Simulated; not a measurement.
# SiH2Pt2 (element-swapped structure): how the settings move a single-point run

How sensitive is a single-point run of SiH2Pt2 (element-swapped structure) to its settings? A reference run comes first, then four runs with altered input.

Program: an electronic-structure code. Level of theory: reference: DFT PBE, plane waves, PAW, scalar-relativistic, no spin polarisation. These are calculated values, not measurements.

## (1) The system as given

It takes space group C2/c (No. 15, monoclinic). The conventional cell has a = 8.144 Å, b = 4.913 Å, c = 6.158 Å, α = 90.00°, β = 100.21°, γ = 90.00°. Si (site symmetry 2) has 4 H at 2.01 to 2.04 Å and 6 Pt at 2.60 to 2.90 Å as nearest neighbours. Pt (site symmetry 1) is surrounded by 6 H at 2.52 to 2.64 Å and 3 Si at 2.60 to 2.90 Å and 3 Pt at 2.88 to 2.97 Å. Around H (site symmetry 1) lie 2 Si at 2.01 to 2.04 Å and 2 H at 2.23 to 2.54 Å and 6 Pt at 2.52 to 2.64 Å.

Structure file:

```
CELL_PARAMETERS angstrom
4.07220 2.45647 0.00000
4.07220 -2.45647 0.00000
1.09182 0.00000 -6.06082
ATOMIC_POSITIONS crystal
Si 0.56650 0.43350 0.75000
Si 0.43350 0.56650 0.25000
Pt 0.72460 0.98260 0.14040
Pt 0.01740 0.27540 0.35960
Pt 0.27540 0.01740 0.85960
Pt 0.98260 0.72460 0.64040
H 0.77281 0.49057 0.99005
H 0.50943 0.22719 0.50995
H 0.22719 0.50943 0.00995
H 0.49057 0.77281 0.49005
```

## (2) Reference

File input.yaml:

```yaml
crystal:
  lattice:
    - [4.0722, 2.456468, 0.0]
    - [4.0722, -2.456468, 0.0]
    - [1.091824, 0.0, -6.060821]
  atoms:
    - { symbol: Si, position: [0.5665, 0.4335, 0.75] }
    - { symbol: Si, position: [0.4335, 0.5665, 0.25] }
    - { symbol: Pt, position: [0.7246, 0.9826, 0.1404] }
    - { symbol: Pt, position: [0.0174, 0.2754, 0.3596] }
    - { symbol: Pt, position: [0.2754, 0.0174, 0.8596] }
    - { symbol: Pt, position: [0.9826, 0.7246, 0.6404] }
    - { symbol: H, position: [0.77281, 0.49057, 0.99005] }
    - { symbol: H, position: [0.50943, 0.22719, 0.50995] }
    - { symbol: H, position: [0.22719, 0.50943, 0.00995] }
    - { symbol: H, position: [0.49057, 0.77281, 0.49005] }
  symmetry: { tolerance: 0.0003 }
kpoints:
  mp_grid: { grid: [4, 4, 3], shift: [0, 0, 0] }
magnetization:
  spin_polarized: false
scf:
  occupations: { method: fermi_dirac }
hamiltonian:
  pseudopotentials: { kind: paw }
  xc: pbe
basis:
  ecutwfc: 420
output:
  forces: true
  stress: true
  eigenvalues: true
```

On the command line:

```
> dft run input.yaml --threads 1 --pin off --max-ram 2560MiB --backend cpu --events-out ev --progress --plain --runs-dir out
```

What it wrote, shortened:

```text
Warning: RAYON_NUM_THREADS=1 ignored (pool sized by the plan → 1); use --threads N
[...]
Pseudopotentials: kind: paw
Pseudopotential: Si, paw, valence charge 4, recommended cutoff 420 eV (normal), Si.paw
Pseudopotential: Pt, paw, valence charge 18, recommended cutoff 420 eV (normal), Pt.paw
Pseudopotential: H, paw, valence charge 1, recommended cutoff 420 eV (normal), H.paw
Functional definition: PBE
[...]
Crystal: 10 atoms, lattice volume = 121.256 Å³
Basis set: ecut = 420 eV, 2351 PW (Γ), exchange–correlation on 64×64×90 points (8 copies of the dense FFT grid, shifted against one another)
Bands: 52, of which v1, the nominal top of the filled ones, is band 42 counted from 1 (41 counted from 0)
Symmetry: 4 space group operations
Space group: C2/c (ITA 15), of the structure as read, at distance tolerance 1.5e-3 Å
k-points: 17 of 48
[...]
SCF iter   1: F=—  HF=-51421.767991 eV  |F-HF|=—  |Δ(HF+E_count)|=         —  Δρ=5.08e-3  dr2=2.09e-2  ethr=1.77e-3  ⟨swp⟩=5.9  Hψ=3264  notcnv=0  defer=1
[...]
SCF iter   6: F=-51421.767277 eV  HF=-51421.767277 eV  |F-HF|=4.26e-9  |Δ(HF+E_count)|=   2.53e-8  Δρ=4.20e-6  dr2=1.84e-8  ethr=1.19e-10  ⟨swp⟩=7.5  Hψ=3405  notcnv=0
[...]
SCF converged after 6 iterations
Free energy (F): -51421.767277 eV
[...]
E sigma→0 (E₀):  -51421.697009 eV
Entropy (-TS):   -0.140537 eV (-14.054 meV/atom)
Fermi energy:    13.827181 eV
[...]
--- Forces (eV/Å), atoms counted from 1 ---
  atom   1  Si     0.00000000     0.24423498    -0.00000000
  atom   2  Si    -0.00000000    -0.24423498     0.00000000
  atom   3  Pt     0.03302146    -0.23529422     0.06492566
  atom   4  Pt    -0.03302146    -0.23529422    -0.06492566
  atom   5  Pt    -0.03302146     0.23529422    -0.06492566
  atom   6  Pt     0.03302146     0.23529422     0.06492566
  atom   7  H     -0.10337762     0.09163985     0.16589453
  atom   8  H      0.10337762     0.09163985    -0.16589453
[...]
--- Stress (GPa, compression-positive) ---
      -23.512832       0.000000      -1.537766
        0.000000     -18.291632      -0.000000
       -1.537761      -0.000000     -16.749358
  P = ⅓ Tr σ = -19.5179 GPa (-195.179 kbar)
--- Band table (eV; the first three rows and the last of 17) ---
[...]
```

Run time: 6.4 s. Hardware: 1 thread of AMD EPYC 7R43 (Zen 3), shared host; peak memory 0.48 GiB.

## (3) Changed: chi_scale 0.1, dispersion d3bj

Changes to input.yaml since step 2:

```diff
@@ -23,2 +23,3 @@
   occupations: { method: fermi_dirac }
+  initial_density: { chi_scale: 0.1 }
 hamiltonian:
@@ -26,2 +27,3 @@
   xc: pbe
+  dispersion: d3bj
 basis:
```

On the command line:

```
> dft run input.yaml --threads 1 --pin off --max-ram 2560MiB --backend cpu --events-out ev --progress --plain --runs-dir out
```

What it wrote:

```text
Warning: RAYON_NUM_THREADS=1 ignored (pool sized by the plan → 1); use --threads N
Engine: dft, x86_64-unknown-linux-gnu
Pseudopotentials: kind: paw
Pseudopotential: Si, paw, valence charge 4, recommended cutoff 420 eV (normal), Si.paw
Pseudopotential: Pt, paw, valence charge 18, recommended cutoff 420 eV (normal), Pt.paw
Pseudopotential: H, paw, valence charge 1, recommended cutoff 420 eV (normal), H.paw
Functional definition: PBE
  parameter kappa = 0.804
  parameter beta = 0.06672455060314922
  exchange = pbe_x(kappa = kappa, mu = beta*pi^2/3)
  correlation = pbe_c(beta = beta)
Crystal: 10 atoms, lattice volume = 121.256 Å³
Basis set: ecut = 420 eV, 2351 PW (Γ), exchange–correlation on 64×64×90 points (8 copies of the dense FFT grid, shifted against one another)
Bands: 52, of which v1, the nominal top of the filled ones, is band 42 counted from 1 (41 counted from 0)
Symmetry: 4 space group operations
Space group: C2/c (ITA 15), of the structure as read, at distance tolerance 1.5e-3 Å
k-points: 17 of 48
Non-local potential: Si, projectors of the file, l = 0: 2, l = 1: 2, l = 2: 2
Non-local potential: Pt, projectors of the file, l = 0: 3, l = 1: 2, l = 2: 2, l = 3: 1
Non-local potential: H, projectors of the file, l = 0: 2, l = 1: 1
PAW form: soft (Blöchl's): semilocal exchange-correlation on the pseudo side does not see the compensation charge
PAW one-centre angular grid: Si, 110 points (default); XC on 64 Gauss nodes
PAW one-centre angular grid: Pt, 590 points (default); XC on 64 Gauss nodes
PAW one-centre angular grid: H, 110 points (default); XC on 64 Gauss nodes
Initial density: superposition of atomic densities (chi_scale 0.1, normalization cell, long waves kept (reshape's long-wave potential 0.00 eV rms))
Initial wavefunctions: pseudopotential atomic-orbital guess
Functional: x = pbe(κ = 0.804, μ = 0.2195149727645171), c = pbe(β = 0.06672455060314922)
SCF iter   1: F=—  HF=-51428.105081 eV  |F-HF|=—  |Δ(HF+E_count)|=         —  Δρ=8.46e-2  dr2=1.42e1  ethr=3.10e-3  ⟨swp⟩=6.0  Hψ=3204  notcnv=0
preconditioner: auto → Kerker (q_TF=auto, 2.566 Å⁻¹)  [metal: Δε(μ)=0.017 eV  Ē_g=6.239 eV  σ=0.100 eV  W_gap=0.04  n_scr=30 (ndim 8)  ℏωp=24.3 eV  f_vac=0.000  D(μ)=6.32/eV (n_scr^D=56)]
SCF iter   2: F=—  HF=-51426.205510 eV  |F-HF|=—  |Δ(HF+E_count)|=    1.90e0  Δρ=4.17e-2  dr2=3.73e0  ethr=3.10e-3  ⟨swp⟩=2.0  Hψ=1463  notcnv=0  defer=6
SCF iter   3: F=—  HF=-51425.529825 eV  |F-HF|=—  |Δ(HF+E_count)|=   6.76e-1  Δρ=7.01e-3  dr2=8.97e-2  ethr=3.10e-3  ⟨swp⟩=2.1  Hψ=1412  notcnv=0  defer=6
SCF iter   4: F=—  HF=-51425.515393 eV  |F-HF|=—  |Δ(HF+E_count)|=   1.44e-2  Δρ=9.71e-4  dr2=7.75e-4  ethr=1.07e-4  ⟨swp⟩=1.7  Hψ=1230  notcnv=0  defer=6
SCF iter   5: F=—  HF=-51425.515576 eV  |F-HF|=—  |Δ(HF+E_count)|=   1.83e-4  Δρ=2.45e-4  dr2=9.73e-5  ethr=9.23e-7  ⟨swp⟩=2.2  Hψ=1403  notcnv=0  defer=6
SCF iter   6: F=—  HF=-51425.515559 eV  |F-HF|=—  |Δ(HF+E_count)|=   1.62e-5  Δρ=4.62e-5  dr2=2.81e-6  ethr=1.16e-7  ⟨swp⟩=2.1  Hψ=1300  notcnv=0  defer=6
SCF iter   7: F=—  HF=-51425.515560 eV  |F-HF|=—  |Δ(HF+E_count)|=   4.10e-8  Δρ=9.98e-6  dr2=1.57e-7  ethr=3.35e-9  ⟨swp⟩=2.1  Hψ=1318  notcnv=0  defer=6
SCF iter   8: F=-51425.515560 eV  HF=-51425.515560 eV  |F-HF|=2.43e-9  |Δ(HF+E_count)|=   1.49e-8  Δρ=2.71e-6  dr2=8.14e-9  ethr=1.19e-10  ⟨swp⟩=8.1  Hψ=3311  notcnv=0
SCF 1 converged in 8 iterations: F = -51425.515560 eV  dr2 = 8.14e-9
SCF converged after 8 iterations
Free energy (F): -51425.515560 eV
Harris-Foulkes:  -51425.515560 eV  (|F-HF|=2.43e-9)
Internal energy: -51425.375024 eV  (E = F + TS)
E sigma→0 (E₀):  -51425.445292 eV
Entropy (-TS):   -0.140536 eV (-14.054 meV/atom)
Fermi energy:    13.827178 eV
--- Per-component energies (eV) ---
  E_band       = -1062.890407
  E_kinetic    = 2665.348051
  E_local      = -8926.829226  (includes V_loc(G=0)·N_el)
  E_nonlocal   = 856.393918
  E_hartree    = 3419.508882
  E_xc         = -1182.564538
  E_vxc        = -1336.984431  (∫ρ·V_xc dr)
  E_paw        = -38842.466950  (= ΣΔE_a)
  E_vpaw       = -1159.837315  (= ΣTr[D̂ρ^β])
  E_aug_tail   = -0.002744  (compensation charges beyond the density's cutoff)
  E_ewald      = -9411.014136
  E_disp       = -3.748283  (pairwise vdW)
  E_smearing   = -0.140536  (= −TS)
  E_closure    = 0.000000  (closes the sum)
  Σ components = -51425.515560   (vs F -51425.515560, Δ=0.00e0)
--- Forces (eV/Å), atoms counted from 1 ---
  atom   1  Si     0.00000000     0.33325843    -0.00000000
  atom   2  Si    -0.00000000    -0.33325843     0.00000000
  atom   3  Pt     0.03754846    -0.24345459     0.07056593
  atom   4  Pt    -0.03754846    -0.24345459    -0.07056593
  atom   5  Pt    -0.03754846     0.24345459    -0.07056593
  atom   6  Pt     0.03754846     0.24345459     0.07056593
  atom   7  H      0.08067200     0.19926972     0.15784277
  atom   8  H     -0.08067200     0.19926972    -0.15784277
  atom   9  H     -0.08067200    -0.19926972    -0.15784277
  atom  10  H      0.08067200    -0.19926972     0.15784277
  max |Σ_I F_I| component: 8.33e-17 eV/Å
--- Stress (GPa, compression-positive) ---
      -27.064475       0.000000      -1.935834
        0.000000     -22.286958      -0.000000
       -1.935834      -0.000000     -19.155608
  P = ⅓ Tr σ = -22.8357 GPa (-228.357 kbar)
--- Band table (eV; the first three rows and the last of 17) ---
  k-point 0: bands = ["-84.1194", "-84.1150", "-84.1137", "-84.1105", "-38.4740", "-38.4525", "-38.4362", "-38.4271", "-38.3766", "-38.3650", "-38.3156", "-38.3074", "-38.3065", "-38.3012", "-38.2928", "-38.2486", "2.0846", "5.7612", "5.7846", "7.3659", "7.9715", "8.7125", "9.6103", "9.7051", "9.8756", "10.1474", "10.1976", "10.5978", "10.6414", "10.7099", "11.0233", "11.6440", "11.7172", "11.7353", "12.0780", "12.3401", "12.6311", "12.8316", "12.9549", "13.6144", "13.7649", "13.9896", "14.7233", "14.9538", "15.0868", "15.8109", "15.9108", "16.5254", "16.9834", "17.3992", "17.4359", "18.2132"]
  k-point 1: bands = ["-84.1187", "-84.1168", "-84.1122", "-84.1109", "-38.4696", "-38.4591", "-38.4340", "-38.4294", "-38.3732", "-38.3676", "-38.3148", "-38.3102", "-38.3041", "-38.3019", "-38.2809", "-38.2589", "2.5377", "3.8335", "7.4682", "7.7176", "7.9339", "8.7926", "9.4909", "9.5937", "9.7336", "10.0509", "10.2834", "10.4630", "10.5416", "10.8352", "11.2411", "11.4744", "11.8576", "11.8577", "12.3089", "12.3831", "12.5300", "12.5385", "13.2897", "13.7170", "13.7802", "13.8735", "13.9744", "14.4567", "15.4803", "15.4884", "15.9512", "16.6652", "16.9974", "17.1403", "17.9571", "17.9760"]
  k-point 2: bands = ["-84.1187", "-84.1152", "-84.1136", "-84.1111", "-38.4714", "-38.4558", "-38.4340", "-38.4277", "-38.3739", "-38.3706", "-38.3350", "-38.3078", "-38.3032", "-38.2873", "-38.2842", "-38.2529", "2.5105", "5.9065", "6.0203", "6.8408", "7.9160", "8.8735", "9.2582", "9.8029", "9.9316", "10.1507", "10.2633", "10.4169", "10.7057", "10.7610", "10.9965", "11.3139", "11.4444", "11.6716", "11.9078", "12.2280", "12.2993", "12.5131", "12.7136", "12.9042", "13.0162", "13.8406", "14.3572", "14.7699", "15.0297", "15.5744", "16.3133", "16.8813", "17.6358", "18.1486", "18.5887", "19.5399"]
  k-point 16: bands = ["-84.1154", "-84.1153", "-84.1143", "-84.1137", "-38.4639", "-38.4623", "-38.4285", "-38.4241", "-38.3858", "-38.3726", "-38.3405", "-38.3371", "-38.2805", "-38.2777", "-38.2692", "-38.2624", "3.6193", "4.6461", "6.1389", "6.8572", "8.5849", "9.0196", "9.0648", "9.6894", "9.7544", "9.8589", "10.1055", "10.5397", "10.5498", "10.8084", "10.8962", "11.1091", "11.1701", "11.1961", "11.9823", "12.1983", "12.3216", "12.6399", "12.6747", "12.7927", "12.9138", "13.0164", "13.8639", "14.7442", "14.7709", "15.4149", "16.2990", "17.2509", "18.8908", "19.0082", "19.4968", "19.6107"]
```

It took 9.9 s on 1 thread of AMD EPYC 7R43 (Zen 3), shared host; peak memory 0.45 GiB.

The energy moves by -374.8 meV/atom, nearly all of it the dispersion term itself (-374.8 meV/atom); that offset belongs to the model and is no gain or loss of stability; the pressure goes from -19.5 to -22.8 GPa and the largest force goes from 0.25 to 0.33 eV/Å.

## (4) Changed: occupations.method cold, occupations.width 0.15, hubbard.sites [{species: Pt, l: d, u_eff: 3.0}], hubbard.double_counting amf

Changes to input.yaml since step 2:

```diff
@@ -22,3 +22,3 @@
 scf:
-  occupations: { method: fermi_dirac }
+  occupations: { method: cold, width: 0.15 }
 hamiltonian:
@@ -26,2 +26,3 @@
   xc: pbe
+  hubbard: { sites: [{ species: Pt, l: d, u_eff: 3.0 }], double_counting: amf }
 basis:
```

On the command line:

```
> dft run input.yaml --threads 1 --pin off --max-ram 2560MiB --backend cpu --events-out ev --progress --plain --runs-dir out
```

What it wrote, shortened:

```text
Warning: RAYON_NUM_THREADS=1 ignored (pool sized by the plan → 1); use --threads N
Si: projections on atomic orbitals take those of the free atom [Ne] 3s2 3p2, of charge +0.00 (hamiltonian.pseudopotentials.projection_atoms); the dataset's partial waves leave at most 6.1e-8 of an orbital's norm unspanned inside its sphere
Pt: projections on atomic orbitals take those of the free atom [Kr 4d10 4f14] 5s2 5p6 5d9 6s1, of charge +0.00 (hamiltonian.pseudopotentials.projection_atoms); the dataset's partial waves leave at most 9.1e-5 of an orbital's norm unspanned inside its sphere
H: projections on atomic orbitals take those of the free atom 1s1, of charge +0.00 (hamiltonian.pseudopotentials.projection_atoms); the dataset's partial waves leave at most 1.2e-11 of an orbital's norm unspanned inside its sphere
[...]
Pseudopotentials: kind: paw
[...]
Free energy (F): -51421.731914 eV
[...]
E sigma→0 (E₀):  -51421.730080 eV
Entropy (-TS):   -0.005501 eV (-0.550 meV/atom)
Fermi energy:    13.827567 eV
[...]
DFT+U double counting: amf (around mean field; hamiltonian.hubbard.double_counting)
--- Forces (eV/Å), atoms counted from 1 ---
  atom   1  Si     0.00000000     0.18695061    -0.00000000
  atom   2  Si    -0.00000000    -0.18695061     0.00000000
  atom   3  Pt     0.05256158    -0.25734387     0.09102603
  atom   4  Pt    -0.05256158    -0.25734387    -0.09102603
  atom   5  Pt    -0.05256158     0.25734387    -0.09102603
  atom   6  Pt     0.05256158     0.25734387     0.09102603
  atom   7  H     -0.10753121     0.08374734     0.14454072
  atom   8  H      0.10753121     0.08374734    -0.14454072
[...]
--- Stress (GPa, compression-positive) ---
      -23.783988       0.000000      -1.547582
        0.000000     -18.505397      -0.000000
       -1.547581      -0.000000     -16.610900
  P = ⅓ Tr σ = -19.6334 GPa (-196.334 kbar)
--- Band table (eV; the first three rows and the last of 17) ---
[...]
Occupation matrices written to <dir>
```

It took 8.9 s on 1 thread of AMD EPYC 7R43 (Zen 3), shared host; peak memory 0.53 GiB.

Changing the smearing and Hubbard U moves the energy by -3.3 meV/atom (σ→0 values), and the largest force goes from 0.25 to 0.28 eV/Å. The U term adds an energy of its own, so the shift says nothing about which run is better. Cost: 8 SCF cycles against 6.

## (5) Variant: mp_grid.grid [6, 6, 4], mp_grid.shift [0.5, 0.5, 0.5], hubbard.sites [{species: Pt, l: d, u_eff: 3.0}], hubbard.double_counting fll

Changes to input.yaml since step 2:

```diff
@@ -18,3 +18,3 @@
 kpoints:
-  mp_grid: { grid: [4, 4, 3], shift: [0, 0, 0] }
+  mp_grid: { grid: [6, 6, 4], shift: [0.5, 0.5, 0.5] }
 magnetization:
@@ -26,2 +26,3 @@
   xc: pbe
+  hubbard: { sites: [{ species: Pt, l: d, u_eff: 3.0 }], double_counting: fll }
 basis:
```

On the command line:

```
> dft run input.yaml --threads 1 --pin off --max-ram 2560MiB --backend cpu --events-out ev --progress --plain --runs-dir out
```

What it wrote, shortened:

```text
Warning: RAYON_NUM_THREADS=1 ignored (pool sized by the plan → 1); use --threads N
Si: projections on atomic orbitals take those of the free atom [Ne] 3s2 3p2, of charge +0.00 (hamiltonian.pseudopotentials.projection_atoms); the dataset's partial waves leave at most 6.1e-8 of an orbital's norm unspanned inside its sphere
Pt: projections on atomic orbitals take those of the free atom [Kr 4d10 4f14] 5s2 5p6 5d9 6s1, of charge +0.00 (hamiltonian.pseudopotentials.projection_atoms); the dataset's partial waves leave at most 9.1e-5 of an orbital's norm unspanned inside its sphere
H: projections on atomic orbitals take those of the free atom 1s1, of charge +0.00 (hamiltonian.pseudopotentials.projection_atoms); the dataset's partial waves leave at most 1.2e-11 of an orbital's norm unspanned inside its sphere
[...]
Pseudopotentials: kind: paw
[...]
SCF converged after 8 iterations
Free energy (F): -51417.084230 eV
[...]
E sigma→0 (E₀):  -51417.031721 eV
Entropy (-TS):   -0.105018 eV (-10.502 meV/atom)
Fermi energy:    13.400470 eV
[...]
--- Forces (eV/Å), atoms counted from 1 ---
  atom   1  Si     0.00000000     0.13245679    -0.00000000
  atom   2  Si    -0.00000000    -0.13245679     0.00000000
  atom   3  Pt    -0.00539130    -0.16216147     0.03105637
  atom   4  Pt     0.00539130    -0.16216147    -0.03105637
  atom   5  Pt     0.00539130     0.16216147    -0.03105637
  atom   6  Pt    -0.00539130     0.16216147     0.03105637
  atom   7  H     -0.18372539     0.01397251     0.10742424
  atom   8  H      0.18372539     0.01397251    -0.10742424
[...]
--- Stress (GPa, compression-positive) ---
      -21.813166       0.000000      -1.161080
        0.000000     -17.000558      -0.000000
       -1.161080      -0.000000     -16.213260
  P = ⅓ Tr σ = -18.3423 GPa (-183.423 kbar)
--- Band table (eV; the first three rows and the last of 42) ---
[...]
Occupation matrices written to <dir>
```

It took 21 s on 1 thread of AMD EPYC 7R43 (Zen 3), shared host; peak memory 0.7 GiB.

Changing the k-point mesh and Hubbard U moves the energy by +468.3 meV/atom, and the pressure goes from -19.5 to -18.3 GPa and the largest force goes from 0.25 to 0.21 eV/Å. The U term adds an energy of its own, so the shift says nothing about which run is better. Cost: 8 SCF cycles against 6, 21 s against 6.4 s.

[end of part 1 of 2]
